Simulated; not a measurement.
# Be: what a guessed cell relaxes into, part 2 of 2

The task: take a trial cell of Be to zero force and stress.

DFT PBE, scalar-relativistic, plane waves, PAW.

## (4) Final relaxation

The end of the coarse run is the new start.

input.yaml

```yaml
crystal:
  lattice:
    - [2.1236787991, 0.0, 0.0]
    - [-1.0618393996, 1.8391597895, 0.0]
    - [0.0, 0.0, 23.8]
  atoms:
    - { symbol: Be, position: [0.0, 0.0, 0.2941176471] }
  periodic: [true, true, false]
basis:
  ecutwfc: 420
kpoints:
  mp_grid: { grid: [30, 30, 1] }
hamiltonian:
  xc: pbe
scf:
  occupations: { method: gaussian, width: 0.1 }
output:
  forces: true
  stress: true
  eigenvalues: true
  write_density: true
  write_potential: true
  elf: true
  volumetric_format: npy
relax:
  adjacent_minimum: "off"
  f_tol: 0.01
  max_steps: 80
  cell: { stress_2d_tol: 0.02 }
```

Launch:

```
dft run input.yaml --threads 1 --pin off --max-ram 2560MiB --backend cpu --events-out ev --progress --plain --runs-dir out
```

The log of the run, shortened:

```text
Warning: RAYON_NUM_THREADS=1 ignored (pool sized by the plan → 1); use --threads N
[...]
Pseudopotentials: kind: paw
Pseudopotential: Be, paw, valence charge 2, recommended cutoff 420 eV (normal), Be.paw
Functional definition: PBE
[...]
Crystal: 1 atoms, lattice volume = 92.958 Å³
Basis set: ecut = 420 eV, 1879 PW (Γ), exchange–correlation on 30×30×320 points (8 copies of the dense FFT grid, shifted against one another)
Bands: 5, of which v1, the nominal top of the filled ones, is band 1 counted from 1 (0 counted from 0)
Symmetry: 24 space group operations
Space group: P6/mmm (ITA 191), of the structure as read, at distance tolerance 4.5e-5 Å
k-points: 91 of 900
[...]
SCF iter   1: F=—  HF=-91.971255 eV  |F-HF|=—  |Δ(HF+E_count)|=         —  Δρ=8.48e-4  dr2=1.81e-3  ethr=1.77e-3  ⟨swp⟩=7.5  Hψ=6551  notcnv=0
[...]
E sigma→0 (E₀):  -91.972164 eV
Entropy (-TS):   -0.001944 eV (-1.944 meV/atom)
Fermi energy:    -4.803094 eV
[...]
--- Forces (eV/Å), atoms counted from 1 ---
  atom   1  Be    -0.00000000     0.00000000     0.00000000
[...]
--- 2D stress c σ (N/m, compression-positive) ---
        0.003031       0.000000       0.000000
        0.000000       0.003031       0.000000
        0.000000       0.000000       0.000000
  P = ½ c Tr σ = 0.0030 N/m
--- Band table (eV; the first three rows and the last of 91) ---
  k-point 0: bands = ["-11.2085", "-6.1103", "-0.7994 (-0.8007°)", "-0.1666", "0.5711"]
[...]
  ° read free of the cell's end (the report's vacuum.weakly_bound_levels)
--- Relaxed structure (3 steps of the walk, 3 accepted, 1 SCFs on fresh bases) ---
  F+E_penalty+E_count = -91.97313559 eV   max|allowed force component| = 0.000e0 eV/Å   (the final SCF, on the basis selected at the relaxed cell)
  cell:  # Å, volume = 93.6278 Å³
    - [2.131319497500696, 2.8971377792512725e-11, 0.0]
    - [-1.065659748775438, 1.8457768284022016, 0.0]
    - [0.0, 0.0, 23.8]
  atoms:
    - { symbol: Be, position: [0.0, 0.0, 0.29411764710000005] }
```

It took 16 s on 1 thread of Intel Xeon at 2.70GHz, shared host; peak memory 0.41 GiB.

The steps of the relaxation:

```
step  energy from step 1 (eV/cell)  largest force component (eV/Å)  area (Å²)
   1                        0.0000                          0.0000      3.906
   2                       -0.0002                          0.0000      3.918
   3                       -0.0003                          0.0000      3.934
   4                       -0.0003                          0.0000      3.934
```

Step 1 is the start. The plane-wave basis is chosen anew at step 4, where the geometry repeats and the energy can jump.

```
                                                 before            after
                                 a (Å)            2.124            2.131
                                 b (Å)            2.124            2.131
                                 γ (°)            120.0            120.0
                        area (Å²/atom)             3.91             3.93
thickness between outermost nuclei (Å)             0.00             0.00
                 shortest distance (Å)            2.124            2.131
                           layer group  p6/mmm (No. 80)  p6/mmm (No. 80)
```

Density in a lattice plane of the grid's cell (edges 2.13 and 23.80 Å, at 0.000 of the third edge), which holds Be.

Ten even steps from ' ' (0.00 e/Å³) to '@' (0.33 e/Å³):
```
            
            
            
            
            
            
            
            
            
            
            
            
............
..**@@@@@@**
::::::::::::
            
            
            
            
            
```
Columns run along the first of these edges and rows up along the second, over one cell in 6 and 20 even steps from the bottom left corner. Atoms in the plane (fractional): Be at (0.00, 0.29).

ELF in the same plane.

Ten even steps from '0' (0.00) to '9' (0.85):
```
000000
000000
000000
000000
000000
000000
000000
000000
000000
000000
000000
000000
123432
007970
125652
000000
000000
000000
000000
000000
```
Columns run along the first of these edges and rows up along the second, over one cell in 6 and 20 even steps from the bottom left corner. Atoms in the plane (fractional): Be at (0.00, 0.29).

Both are smooth fields of the valence electrons: close to the nuclei they are not physical.

The highest ELF values outside the cores: 0.88 between the atoms, 1.2 Å from Be.

## (5) Changed: chi_scale 0.1

input.yaml, as its differences from that of step 4:

```diff
@@ -16,10 +16,7 @@
   occupations: { method: gaussian, width: 0.1 }
+  initial_density: { chi_scale: 0.1 }
 output:
   forces: true
+  eigenvalues: true
   stress: true
-  eigenvalues: true
-  write_density: true
-  write_potential: true
-  elf: true
-  volumetric_format: npy
 relax:
```

Launch:

```
dft run input.yaml --threads 1 --pin off --max-ram 2560MiB --backend cpu --events-out ev --progress --plain --runs-dir out
```

The log of the run, shortened:

```text
Warning: RAYON_NUM_THREADS=1 ignored (pool sized by the plan → 1); use --threads N
[...]
[... 3 set-up lines as earlier in the session ...]
[...]
Crystal: 1 atoms, lattice volume = 92.958 Å³
Basis set: ecut = 420 eV, 1879 PW (Γ), exchange–correlation on 30×30×320 points (8 copies of the dense FFT grid, shifted against one another)
Bands: 5, of which v1, the nominal top of the filled ones, is band 1 counted from 1 (0 counted from 0)
[... 2 set-up lines as earlier in the session ...]
k-points: 91 of 900
[...]
SCF iter   1: F=—  HF=-92.428049 eV  |F-HF|=—  |Δ(HF+E_count)|=         —  Δρ=2.31e-2  dr2=1.15e0  ethr=3.10e-3  ⟨swp⟩=9.5  Hψ=8254  notcnv=0
[...]
E sigma→0 (E₀):  -91.972164 eV
Entropy (-TS):   -0.001944 eV (-1.944 meV/atom)
Fermi energy:    -4.803094 eV
[...]
--- Forces (eV/Å), atoms counted from 1 ---
  atom   1  Be    -0.00000000     0.00000000     0.00000000
[...]
--- 2D stress c σ (N/m, compression-positive) ---
        0.003030      -0.000000       0.000000
       -0.000000       0.003030       0.000000
        0.000000       0.000000       0.000000
  P = ½ c Tr σ = 0.0030 N/m
--- Band table (eV; the first three rows and the last of 91) ---
  k-point 0: bands = ["-11.2085", "-6.1103", "-0.7994 (-0.8007°)", "-0.1666", "0.5711"]
[...]
  ° read free of the cell's end (the report's vacuum.weakly_bound_levels)
--- Relaxed structure (3 steps of the walk, 3 accepted, 1 SCFs on fresh bases) ---
  F+E_penalty+E_count = -91.97313559 eV   max|allowed force component| = 0.000e0 eV/Å   (the final SCF, on the basis selected at the relaxed cell)
  cell:  # Å, volume = 93.6278 Å³
    - [2.131319499983334, 2.8971377758488802e-11, 0.0]
    - [-1.0656597500167568, 1.8457768305522289, 0.0]
    - [0.0, 0.0, 23.8]
  atoms:
    - { symbol: Be, position: [0.0, 0.0, 0.29411764710000005] }
```

Run time: 17 s. Hardware: 1 thread of Intel Xeon at 2.70GHz, shared host; peak memory 0.38 GiB.

```
    run     ending  energy change  gap (eV)  force (eV/Å)  cycles  time
 step 4  converged              0      0.00          0.00       -  16 s
variant  converged   0.0 meV/atom      0.00          0.00       -  17 s
```

Same state: the changed start leaves the energy within 0.5 meV/atom.

## (6) Results

The summary covers parts 1 to 2. Changes of volume or cell count from the first structure of part 1.

| quantity | value |
| --- | --- |
| symmetry at the end (tolerance 0.05 Å) | layer group p6/mmm (No. 80) |
| relaxed cell | a = 2.131 Å, b = 2.131 Å, γ = 120.0° |
| area | 3.93 Å²/atom |
| thickness between outermost nuclei | 0.00 Å |
| energy over the standard state | +0.79 eV/atom |
| gap on the mesh | none (metal) |

What this shows: The layer group p6/mmm (No. 80) is kept, and the area per atom grows by 34.0 % from the first guess. It lies above the element's standard state, so it is metastable at best. No finished test with a distortion of lower symmetry is shown, so the end may be a saddle point.
